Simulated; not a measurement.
# YB: a trial structure relaxed, part 2 of 4

Aim: relax YB from this start, hexagonal BN type (P6_3/mmc, No. 194), and see where it ends.

DFT PBE, scalar-relativistic, plane waves, PAW. The steps go on from the part before.

### 3 Rough relaxation on the coarse mesh

The input, input.yaml:

```yaml
crystal:
  lattice:
    - [3.3773422986, 0.0, 0.0]
    - [-1.6886711493, 2.9248642278, 0.0]
    - [0.0, 0.0, 8.9845155958]
  atoms:
    - { symbol: "Y", position: [0.3333333333, 0.6666666667, 0.25] }
    - { symbol: "Y", position: [0.6666666667, 0.3333333333, 0.75] }
    - { symbol: B, position: [0.3333333333, 0.6666666667, 0.75] }
    - { symbol: B, position: [0.6666666667, 0.3333333333, 0.25] }
basis:
  ecutwfc: 420
kpoints:
  mp_grid: { grid: [6, 6, 2] }
hamiltonian:
  xc: pbe
scf:
  occupations: { method: gaussian, width: 0.1 }
  lower_state_search: "off"
output:
  forces: true
  stress: true
  eigenvalues: true
relax:
  adjacent_minimum: "off"
  f_tol: 0.04
  max_steps: 70
  cell: { stress_tol: 0.4 }
```

The run is started by

```
$ dft run input.yaml --threads 1 --pin off --max-ram 2560MiB --backend cpu --events-out ev --progress --plain --runs-dir out
```

The program printed:

```text
Warning: RAYON_NUM_THREADS=1 ignored (pool sized by the plan → 1); use --threads N
Engine: dft, x86_64-unknown-linux-gnu
Pseudopotentials: kind: paw
Pseudopotential: Y, paw, valence charge 11, recommended cutoff 420 eV (normal), Y.paw
Pseudopotential: B, paw, valence charge 3, recommended cutoff 420 eV (normal), B.paw
Functional definition: PBE
  parameter kappa = 0.804
  parameter beta = 0.06672455060314922
  exchange = pbe_x(kappa = kappa, mu = beta*pi^2/3)
  correlation = pbe_c(beta = beta)
Crystal: 4 atoms, lattice volume = 88.751 Å³
Basis set: ecut = 420 eV, 1747 PW (Γ), exchange–correlation on 48×48×128 points (8 copies of the dense FFT grid, shifted against one another)
Bands: 18, of which v1, the nominal top of the filled ones, is band 14 counted from 1 (13 counted from 0)
Symmetry: 24 space group operations
Space group: P63/mmc (ITA 194), of the structure as read, at distance tolerance 4.5e-5 Å
k-points: 14 of 72
Non-local potential: Y, projectors of the file, l = 0: 3, l = 1: 2, l = 2: 2, l = 3: 1
Non-local potential: B, projectors of the file, l = 0: 2, l = 1: 2, l = 2: 1
PAW form: soft (Blöchl's): semilocal exchange-correlation on the pseudo side does not see the compensation charge
PAW one-centre angular grid: Y, 590 points (default); XC on 64 Gauss nodes
PAW one-centre angular grid: B, 110 points (default); XC on 64 Gauss nodes
Initial density: superposition of atomic densities (neutral atoms: chi_scale 0, normalization atom), corrected by the library's trained network
Initial wavefunctions: pseudopotential atomic-orbital guess
Functional: x = pbe(κ = 0.804, μ = 0.2195149727645171), c = pbe(β = 0.06672455060314922)
SCF iter   1: F=—  HF=-7997.406871 eV  |F-HF|=—  |Δ(HF+E_count)|=         —  Δρ=7.98e-3  dr2=4.42e-2  ethr=1.77e-3  ⟨swp⟩=5.9  Hψ=1201  notcnv=0
preconditioner: auto → none  [insulator: Δε(μ)=0.509 eV  Ē_g=4.371 eV  σ=0.100 eV  W_gap=0.93  n_scr=12 (ndim 8)  ℏωp=13.7 eV  f_vac=0.000  D(μ)=0.82/eV (n_scr^D=2)  ε∞_Penn≈10.8]
SCF iter   2: F=—  HF=-7997.400074 eV  |F-HF|=—  |Δ(HF+E_count)|=   6.80e-3  Δρ=2.77e-3  dr2=3.41e-3  ethr=1.58e-4  ⟨swp⟩=2.1  Hψ=477  notcnv=0  defer=4
SCF iter   3: F=—  HF=-7997.401521 eV  |F-HF|=—  |Δ(HF+E_count)|=   1.45e-3  Δρ=8.92e-4  dr2=3.11e-4  ethr=1.22e-5  ⟨swp⟩=2.9  Hψ=445  notcnv=0  defer=4
SCF iter   4: F=—  HF=-7997.401956 eV  |F-HF|=—  |Δ(HF+E_count)|=   4.35e-4  Δρ=1.40e-4  dr2=8.83e-6  ethr=1.11e-6  ⟨swp⟩=2.3  Hψ=359  notcnv=0  defer=4
SCF iter   5: F=—  HF=-7997.401973 eV  |F-HF|=—  |Δ(HF+E_count)|=   1.72e-5  Δρ=1.72e-5  dr2=1.81e-7  ethr=3.15e-8  ⟨swp⟩=2.7  Hψ=414  notcnv=0  defer=4
SCF iter   6: F=-7997.401974 eV  HF=-7997.401974 eV  |F-HF|=4.77e-9  |Δ(HF+E_count)|=   3.62e-7  Δρ=2.06e-6  dr2=1.83e-9  ethr=3.57e-10  ⟨swp⟩=7.2  Hψ=1107  notcnv=0
SCF 1 converged in 6 iterations: F = -7997.401974 eV  dr2 = 1.83e-9
relax step   1: F+E_penalty+E_count = -7997.40197380 eV  Δ(F+E_penalty+E_count) = +0.000e0 eV  max|allowed force component| = 1.480e-16 eV/Å  Δτ_max = 0.0000 Å  P = +40.112 GPa  Ω = 88.751 Å³  (6 SCF iters, dr2 threshold 1.00e-7 eV, accepted)
Crystal: 4 atoms, lattice volume = 97.066 Å³
Basis set: ecut = 420 eV, 1871 PW (Γ), exchange–correlation on 48×48×128 points (8 copies of the dense FFT grid, shifted against one another)
Initial density: handed on by an earlier stage of this run
Initial wavefunctions: those handed on with the density
iter 1 solved again at ethr=1.95e-3 eV; its pass at ethr=3.10e-3 eV (dr2=5.46e-1 eV) is discarded
SCF iter   1: F=—  HF=-8000.359076 eV  |F-HF|=—  |Δ(HF+E_count)|=         —  Δρ=1.63e-2  dr2=5.51e-1  ethr=1.95e-3  ⟨swp⟩=1.0  Hψ=1615  notcnv=0
preconditioner: auto → LDOS  [insulator: Δε(μ)=0.192 eV  Ē_g=4.087 eV  σ=0.100 eV  W_gap=0.51  n_scr=24 (ndim 8)  ℏωp=13.1 eV  f_vac=0.049  D(μ)=1.50/eV (n_scr^D=4)  ε∞_Penn≈11.2  β→1.0]
SCF iter   2: F=—  HF=-8000.171895 eV  |F-HF|=—  |Δ(HF+E_count)|=   1.87e-1  Δρ=5.10e-3  dr2=1.66e-2  ethr=1.95e-3  ⟨swp⟩=2.3  Hψ=396  notcnv=0
preconditioner: auto → Kerker (q_TF=auto, 2.218 Å⁻¹)  [metal: Δε(μ)=0.087 eV  Ē_g=4.194 eV  σ=0.100 eV  W_gap=0.45  n_scr=24 (ndim 8)  ℏωp=13.1 eV  f_vac=0.000  D(μ)=1.46/eV (n_scr^D=4)  β→0.5]
SCF iter   3: F=—  HF=-8000.178022 eV  |F-HF|=—  |Δ(HF+E_count)|=   6.13e-3  Δρ=1.83e-3  dr2=2.05e-3  ethr=5.94e-5  ⟨swp⟩=2.0  Hψ=450  notcnv=0
SCF iter   4: F=—  HF=-8000.179608 eV  |F-HF|=—  |Δ(HF+E_count)|=   1.59e-3  Δρ=2.04e-4  dr2=6.41e-5  ethr=7.32e-6  ⟨swp⟩=2.0  Hψ=323  notcnv=0
SCF iter   5: F=—  HF=-8000.179649 eV  |F-HF|=—  |Δ(HF+E_count)|=   4.07e-5  Δρ=5.08e-5  dr2=4.85e-6  ethr=2.29e-7  ⟨swp⟩=2.5  Hψ=351  notcnv=0
SCF iter   6: F=—  HF=-8000.179653 eV  |F-HF|=—  |Δ(HF+E_count)|=   4.09e-6  Δρ=1.97e-5  dr2=4.66e-7  ethr=1.43e-9  ⟨swp⟩=7.3  Hψ=1215  notcnv=0
SCF iter   7: F=-8000.179654 eV  HF=-8000.179654 eV  |F-HF|=4.57e-8  |Δ(HF+E_count)|=   7.87e-7  Δρ=4.03e-6  dr2=1.93e-8  ethr=1.43e-9  ⟨swp⟩=5.0  Hψ=964  notcnv=0
SCF 2 converged in 7 iterations: F = -8000.179654 eV  dr2 = 1.93e-8
relax step   2: F+E_penalty+E_count = -8000.17965385 eV  Δ(F+E_penalty+E_count) = -2.778e0 eV  max|allowed force component| = 1.480e-16 eV/Å  Δτ_max = 0.0000 Å  P = +25.071 GPa  Ω = 97.066 Å³  energy of the carried Pulay correction = -2.525e-3 eV  (7 SCF iters, dr2 threshold 4.00e-7 eV, accepted)
Crystal: 4 atoms, lattice volume = 104.806 Å³
Basis set: ecut = 420 eV, 2033 PW (Γ), exchange–correlation on 48×48×128 points (8 copies of the dense FFT grid, shifted against one another)
iter 1 solved again at ethr=1.35e-3 eV; its pass at ethr=3.10e-3 eV (dr2=3.78e-1 eV) is discarded
SCF iter   1: F=—  HF=-8002.197003 eV  |F-HF|=—  |Δ(HF+E_count)|=         —  Δρ=1.31e-2  dr2=3.81e-1  ethr=1.35e-3  ⟨swp⟩=1.0  Hψ=1629  notcnv=0
preconditioner: auto → LDOS  [insulator: Δε(μ)=0.130 eV  Ē_g=3.934 eV  σ=0.100 eV  W_gap=0.60  n_scr=24 (ndim 8)  ℏωp=12.6 eV  f_vac=0.010  D(μ)=1.65/eV (n_scr^D=4)  ε∞_Penn≈11.2  β→1.0]
SCF iter   2: F=—  HF=-8002.074579 eV  |F-HF|=—  |Δ(HF+E_count)|=   1.22e-1  Δρ=3.00e-3  dr2=5.14e-3  ethr=1.35e-3  ⟨swp⟩=2.1  Hψ=393  notcnv=0
preconditioner: auto → Kerker (q_TF=auto, 2.190 Å⁻¹)  [metal: Δε(μ)=0.101 eV  Ē_g=4.041 eV  σ=0.100 eV  W_gap=0.47  n_scr=24 (ndim 8)  ℏωp=12.6 eV  f_vac=0.000  D(μ)=1.28/eV (n_scr^D=4)  β→0.5]
SCF iter   3: F=—  HF=-8002.079160 eV  |F-HF|=—  |Δ(HF+E_count)|=   4.58e-3  Δρ=1.17e-3  dr2=7.36e-4  ethr=1.84e-5  ⟨swp⟩=2.0  Hψ=392  notcnv=0
SCF iter   4: F=—  HF=-8002.080279 eV  |F-HF|=—  |Δ(HF+E_count)|=   1.12e-3  Δρ=1.34e-4  dr2=2.20e-5  ethr=2.63e-6  ⟨swp⟩=2.0  Hψ=335  notcnv=0
SCF iter   5: F=—  HF=-8002.080340 eV  |F-HF|=—  |Δ(HF+E_count)|=   6.09e-5  Δρ=3.90e-5  dr2=3.25e-6  ethr=7.85e-8  ⟨swp⟩=2.1  Hψ=347  notcnv=0
SCF iter   6: F=-8002.080343 eV  HF=-8002.080343 eV  |F-HF|=4.62e-8  |Δ(HF+E_count)|=   2.91e-6  Δρ=1.10e-5  dr2=2.63e-7  ethr=1.43e-9  ⟨swp⟩=4.2  Hψ=1227  notcnv=0
SCF 3 converged in 6 iterations: F = -8002.080343 eV  dr2 = 2.63e-7
relax step   3: F+E_penalty+E_count = -8002.08034293 eV  Δ(F+E_penalty+E_count) = -1.901e0 eV  max|allowed force component| = 6.476e-17 eV/Å  Δτ_max = 0.0000 Å  P = +14.913 GPa  Ω = 104.806 Å³  energy of the carried Pulay correction = -4.628e-3 eV  (6 SCF iters, dr2 threshold 4.00e-7 eV, accepted)
[... from here on, the SCF cycles and remarks between the steps are left out ...]
relax step   4: F+E_penalty+E_count = -8003.31322826 eV  Δ(F+E_penalty+E_count) = -1.233e0 eV  max|allowed force component| = 1.133e-16 eV/Å  Δτ_max = 0.0000 Å  P = +6.593 GPa  Ω = 110.876 Å³  energy of the carried Pulay correction = -6.068e-3 eV  (6 SCF iters, dr2 threshold 4.00e-7 eV, accepted)
relax step   5: F+E_penalty+E_count = -8003.98651154 eV  Δ(F+E_penalty+E_count) = -6.733e-1 eV  max|allowed force component| = 7.401e-17 eV/Å  Δτ_max = 0.0000 Å  P = +2.193 GPa  Ω = 111.537 Å³  energy of the carried Pulay correction = -6.006e-3 eV  (6 SCF iters, dr2 threshold 4.00e-7 eV, accepted)
relax step   6: F+E_penalty+E_count = -8004.44573426 eV  Δ(F+E_penalty+E_count) = -4.592e-1 eV  max|allowed force component| = 1.850e-16 eV/Å  Δτ_max = 0.0000 Å  P = +0.017 GPa  Ω = 109.049 Å³  energy of the carried Pulay correction = -5.152e-3 eV  (6 SCF iters, dr2 threshold 4.00e-7 eV, accepted)
relax step   7: F+E_penalty+E_count = -8004.88230332 eV  Δ(F+E_penalty+E_count) = -4.366e-1 eV  max|allowed force component| = 2.521e-16 eV/Å  Δτ_max = 0.0000 Å  P = -1.237 GPa  Ω = 105.012 Å³  energy of the carried Pulay correction = -3.874e-3 eV  (6 SCF iters, dr2 threshold 4.00e-7 eV, accepted)
relax step   8: F+E_penalty+E_count = -8005.33965889 eV  Δ(F+E_penalty+E_count) = -4.574e-1 eV  max|allowed force component| = 2.220e-16 eV/Å  Δτ_max = 0.0000 Å  P = -1.865 GPa  Ω = 100.225 Å³  energy of the carried Pulay correction = -2.343e-3 eV  (6 SCF iters, dr2 threshold 4.00e-7 eV, accepted)
relax step   9: F+E_penalty+E_count = -8005.79968974 eV  Δ(F+E_penalty+E_count) = -4.600e-1 eV  max|allowed force component| = 8.442e-17 eV/Å  Δτ_max = 0.0000 Å  P = -1.772 GPa  Ω = 95.025 Å³  energy of the carried Pulay correction = -6.216e-4 eV  (6 SCF iters, dr2 threshold 4.00e-7 eV, accepted)
relax step  10: F+E_penalty+E_count = -8006.19531091 eV  Δ(F+E_penalty+E_count) = -3.956e-1 eV  max|allowed force component| = 3.932e-17 eV/Å  Δτ_max = 0.0000 Å  P = -0.258 GPa  Ω = 89.516 Å³  energy of the carried Pulay correction = +1.286e-3 eV  (6 SCF iters, dr2 threshold 4.00e-7 eV, accepted)
relax step  11: F+E_penalty+E_count = -8006.44023415 eV  Δ(F+E_penalty+E_count) = -2.449e-1 eV  max|allowed force component| = 6.939e-17 eV/Å  Δτ_max = 0.0000 Å  P = -1.821 GPa  Ω = 90.333 Å³  energy of the carried Pulay correction = +1.270e-3 eV  (6 SCF iters, dr2 threshold 4.00e-7 eV, accepted)
relax step  12: F+E_penalty+E_count = -8006.26521321 eV  Δ(F+E_penalty+E_count) = +1.750e-1 eV  max|allowed force component| = 7.401e-17 eV/Å  Δτ_max = 0.0000 Å  P = +7.670 GPa  Ω = 80.090 Å³  energy of the carried Pulay correction = +4.864e-3 eV  (6 SCF iters, dr2 threshold 4.00e-7 eV, rejected (line search))
relax step  13: F+E_penalty+E_count = -8006.46222456 eV  Δ(F+E_penalty+E_count) = -2.199e-2 eV  max|allowed force component| = 1.110e-16 eV/Å  Δτ_max = 0.0000 Å  P = +0.351 GPa  Ω = 87.505 Å³  energy of the carried Pulay correction = +2.236e-3 eV  (8 SCF iters, accepted)
relax step  14: F+E_penalty+E_count = -8006.56741982 eV  Δ(F+E_penalty+E_count) = -1.052e-1 eV  max|allowed force component| = 3.701e-17 eV/Å  Δτ_max = 0.0000 Å  P = +1.359 GPa  Ω = 87.505 Å³  stress off target by 1.89e0 GPa  SCF on the basis re-selected at this cell (its energy is not comparable with the rows above)  (6 SCF iters)
relax step  15: F+E_penalty+E_count = -8006.58363671 eV  Δ(F+E_penalty+E_count) = -1.622e-2 eV  max|allowed force component| = 2.220e-16 eV/Å  Δτ_max = 0.0000 Å  P = +0.299 GPa  Ω = 89.180 Å³  energy of the carried Pulay correction = -4.018e-4 eV  (6 SCF iters, dr2 threshold 4.00e-7 eV, accepted)
relax step  16: F+E_penalty+E_count = -8006.58695459 eV  Δ(F+E_penalty+E_count) = -3.318e-3 eV  max|allowed force component| = 1.850e-16 eV/Å  Δτ_max = 0.0000 Å  P = -0.046 GPa  Ω = 89.876 Å³  energy of the carried Pulay correction = -5.516e-4 eV  (6 SCF iters, dr2 threshold 4.00e-7 eV, accepted)
iter 1 solved again at ethr=2.67e-7 eV; its pass at ethr=3.10e-3 eV (dr2=7.47e-5 eV) is discarded
SCF iter   1: F=—  HF=-8006.587727 eV  |F-HF|=—  |Δ(HF+E_count)|=         —  Δρ=4.25e-5  dr2=1.91e-7  ethr=2.67e-7  ⟨swp⟩=3.0  Hψ=1829  notcnv=0
preconditioner: auto → Kerker (q_TF=auto, 2.246 Å⁻¹)  [metal: Δε(μ)=0.032 eV  Ē_g=4.012 eV  σ=0.100 eV  W_gap=0.17  n_scr=20 (ndim 8)  ℏωp=13.6 eV  f_vac=0.000  D(μ)=6.02/eV (n_scr^D=58)]
SCF iter   2: F=—  HF=-8006.587744 eV  |F-HF|=—  |Δ(HF+E_count)|=   1.70e-5  Δρ=2.29e-5  dr2=4.73e-8  ethr=6.83e-10  ⟨swp⟩=2.4  Hψ=458  notcnv=0
iter 3 did not close the SCF: its close was put off for the readings that it lacked (scf_convergence_deferred on its scf_iter line)
SCF iter   3: F=-8006.587745 eV  HF=-8006.587745 eV  |F-HF|=7.84e-9  |Δ(HF+E_count)|=   1.06e-6  Δρ=2.35e-6  dr2=8.64e-10  ethr=1.69e-10  ⟨swp⟩=2.6  Hψ=411  notcnv=0
iter 4 did not close the SCF: its close was put off for the readings that it lacked (scf_convergence_deferred on its scf_iter line)
SCF iter   4: F=-8006.587745 eV  HF=-8006.587745 eV  |F-HF|=5.55e-11  |Δ(HF+E_count)|=   8.11e-9  Δρ=2.66e-7  dr2=6.93e-11  ethr=3.09e-12  ⟨swp⟩=2.6  Hψ=417  notcnv=0
iter 5 did not close the SCF: its close was put off for the readings that it lacked (scf_convergence_deferred on its scf_iter line)
SCF iter   5: F=-8006.587745 eV  HF=-8006.587745 eV  |F-HF|=0.00e0  |Δ(HF+E_count)|=  6.18e-11  Δρ=8.98e-8  dr2=1.72e-11  ethr=1.00e-12  ⟨swp⟩=1.0  Hψ=252  notcnv=0
iter 6 did not close the SCF: its close was put off for the readings that it lacked (scf_convergence_deferred on its scf_iter line)
SCF iter   6: F=-8006.587745 eV  HF=-8006.587745 eV  |F-HF|=0.00e0  |Δ(HF+E_count)|=  5.46e-12  Δρ=1.85e-8  dr2=3.42e-13  ethr=1.00e-12  ⟨swp⟩=1.0  Hψ=252  notcnv=0
SCF iter   7: F=-8006.587745 eV  HF=-8006.587745 eV  |F-HF|=3.64e-12  |Δ(HF+E_count)|=  2.73e-12  Δρ=6.89e-9  dr2=7.07e-14  ethr=1.00e-12  ⟨swp⟩=1.0  Hψ=560  notcnv=0
SCF 17 converged in 7 iterations: F = -8006.587745 eV  dr2 = 7.07e-14
relax step  17: F+E_penalty+E_count = -8006.58774458 eV  Δ(F+E_penalty+E_count) = -7.900e-4 eV  max|allowed force component| = 2.591e-16 eV/Å  Δτ_max = 0.0000 Å  P = -0.036 GPa  Ω = 89.876 Å³  stress off target by 3.35e-1 GPa  SCF on the basis re-selected at this cell (its energy is not comparable with the rows above)  (7 SCF iters)
basis re-selected at this cell: Δ(F+E_penalty+E_count) = -7.900e-4 eV, ΔP = +0.010 GPa vs the last step (what re-selecting the basis moved, of the pressure what is left beyond the Pulay correction that the steps carried, after the strain that the cell walked since its last selection, with what the two solves' SCF thresholds leave and, on support functions, any second-order correction that the steps lacked; it is no measure of the basis error at this ecutwfc). This SCF's stress stands 3.35e-1 GPa from its target on what of the cell is left free (relax.cell.stress_tol is 4.00e-1 GPa) and its largest allowed force component is 2.59e-16 eV/Å (relax.f_tol is 4.00e-2 eV/Å): within both
SCF converged after 7 iterations
Free energy (F): -8006.587745 eV
Harris-Foulkes:  -8006.587745 eV  (|F-HF|=3.64e-12)
Internal energy: -8006.557641 eV  (E = F + TS)
E sigma→0 (E₀):  -8006.572693 eV
Entropy (-TS):   -0.030104 eV (-7.526 meV/atom)
Fermi energy:    6.889566 eV
--- Per-component energies (eV) ---
  E_band       = -257.348455
  E_kinetic    = 695.570585
  E_local      = -1434.644925  (includes V_loc(G=0)·N_el)
  E_nonlocal   = 127.021183
  E_hartree    = 467.627781
  E_xc         = -406.735965
  E_vxc        = -468.841591  (∫ρ·V_xc dr)
  E_paw        = -5807.751154  (= ΣΔE_a)
  E_vpaw       = -111.709268  (= ΣTr[D̂ρ^β])
  E_aug_tail   = 0.000002  (compensation charges beyond the density's cutoff)
  E_ewald      = -1647.645147
  E_smearing   = -0.030104  (= −TS)
  E_closure    = 0.000000  (closes the sum)
  Σ components = -8006.587745   (vs F -8006.587745, Δ=0.00e0)
--- Forces (eV/Å), atoms counted from 1 ---
  atom   1  Y      0.00000000    -0.00000000     0.00000000
  atom   2  Y      0.00000000     0.00000000     0.00000000
  atom   3  B     -0.00000000    -0.00000000     0.00000000
  atom   4  B     -0.00000000     0.00000000     0.00000000
  max |Σ_I F_I| component: 1.85e-17 eV/Å
--- Stress (GPa, compression-positive) ---
        0.113643      -0.000000       0.000000
       -0.000000       0.113643       0.000000
        0.000000       0.000000      -0.334806
  P = ⅓ Tr σ = -0.0358 GPa (-0.358 kbar)
--- Band table (eV; the first three rows and the last of 14) ---
  k-point 0: bands = ["-34.5523", "-34.5002", "-14.7491", "-14.6360", "-14.6360", "-14.5032", "-14.5032", "-14.3818", "0.1170", "1.6270", "6.4985", "6.4985", "6.5235", "6.5235", "6.6700", "9.3036", "9.3036", "9.6017"]
  k-point 1: bands = ["-34.5263", "-34.5263", "-14.5752", "-14.5752", "-14.5695", "-14.5695", "-14.5695", "-14.5695", "1.2913", "1.2913", "6.0785", "6.0785", "6.1729", "6.1729", "6.1729", "6.1729", "11.5921", "11.5921"]
  k-point 2: bands = ["-34.5486", "-34.5026", "-14.7263", "-14.6496", "-14.6475", "-14.5266", "-14.5009", "-14.4024", "0.3523", "1.7204", "6.1046", "6.5393", "6.6189", "6.6592", "6.8920", "8.3841", "9.0641", "10.4267"]
  k-point 13: bands = ["-34.5231", "-34.5231", "-14.7678", "-14.7678", "-14.6146", "-14.6146", "-14.4208", "-14.4208", "2.3044", "2.3044", "5.0230", "5.0230", "6.4696", "6.4696", "7.1359", "7.1359", "9.5360", "9.5360"]
--- Relaxed structure (15 steps of the walk, 14 accepted, 2 SCFs on fresh bases) ---
  F+E_penalty+E_count = -8006.58774458 eV   max|allowed force component| = 2.591e-16 eV/Å   (the final SCF, on the basis selected at the relaxed cell)
  cell:  # Å, volume = 89.8762 Å³
    - [4.432775799225948, 2.916444669931298e-33, 0.0]
    - [-2.216387899612974, 3.8388964514105393, 0.0]
    - [0.0, 0.0, 5.281564790962754]
  atoms:
    - { symbol: Y, position: [0.33333333333333337, 0.6666666666666667, 0.24999999999999997] }
    - { symbol: Y, position: [0.6666666666666666, 0.33333333333333337, 0.75] }
    - { symbol: B, position: [0.33333333333333337, 0.6666666666666667, 0.75] }
    - { symbol: B, position: [0.6666666666666666, 0.33333333333333337, 0.24999999999999997] }
```

Wall time 32 s (1 thread of Intel Xeon Platinum 8488C (Sapphire Rapids), shared host); peak memory 0.38 GiB.

Step by step:

```
step  energy from step 1 (eV/cell)  largest force component (eV/Å)  pressure (GPa)  volume (Å³)
   1                        0.0000                          0.0000           40.11        88.75
   2                       -2.7777                          0.0000           25.07        97.07
   3                       -4.6784                          0.0000           14.91       104.81
   4                       -5.9113                          0.0000            6.59       110.88
   5                       -6.5845                          0.0000            2.19       111.54
   6                       -7.0438                          0.0000            0.02       109.05
   7                       -7.4803                          0.0000           -1.24       105.01
   8                       -7.9377                          0.0000           -1.87       100.23
   9                       -8.3977                          0.0000           -1.77        95.02
  10                       -8.7933                          0.0000           -0.26        89.52
  11                       -9.0383                          0.0000           -1.82        90.33
  12                       -8.8632                          0.0000            7.67        80.09
  13                       -9.0603                          0.0000            0.35        87.51
  14                       -9.1654                          0.0000            1.36        87.51
  15                       -9.1817                          0.0000            0.30        89.18
  16                       -9.1850                          0.0000           -0.05        89.88
  17                       -9.1858                          0.0000           -0.04        89.88
```

Step 1 is the start. Steps 14, 17 each repeat the geometry before them on a plane-wave basis chosen anew, so the energy can jump there without any move. Step 12 was tried and not accepted.

|  | before | after | change |
| --- | --- | --- | --- |
| a (Å) | 3.377 | 4.433 | +31.3 % |
| b (Å) | 3.377 | 4.433 | +31.3 % |
| c (Å) | 8.985 | 5.282 | -41.2 % |
| volume (Å³/atom) | 22.19 | 22.47 | +1.3 % |
| shortest distance (Å) | 1.950 | 2.559 | +31.3 % |
| space group (0.01 Å) | P6_3/mmc | P6_3/mmc | same |

The run keeps the 24 symmetry operations of the start, so it could not have lowered the symmetry.

(Continued in part 3 of 4.)
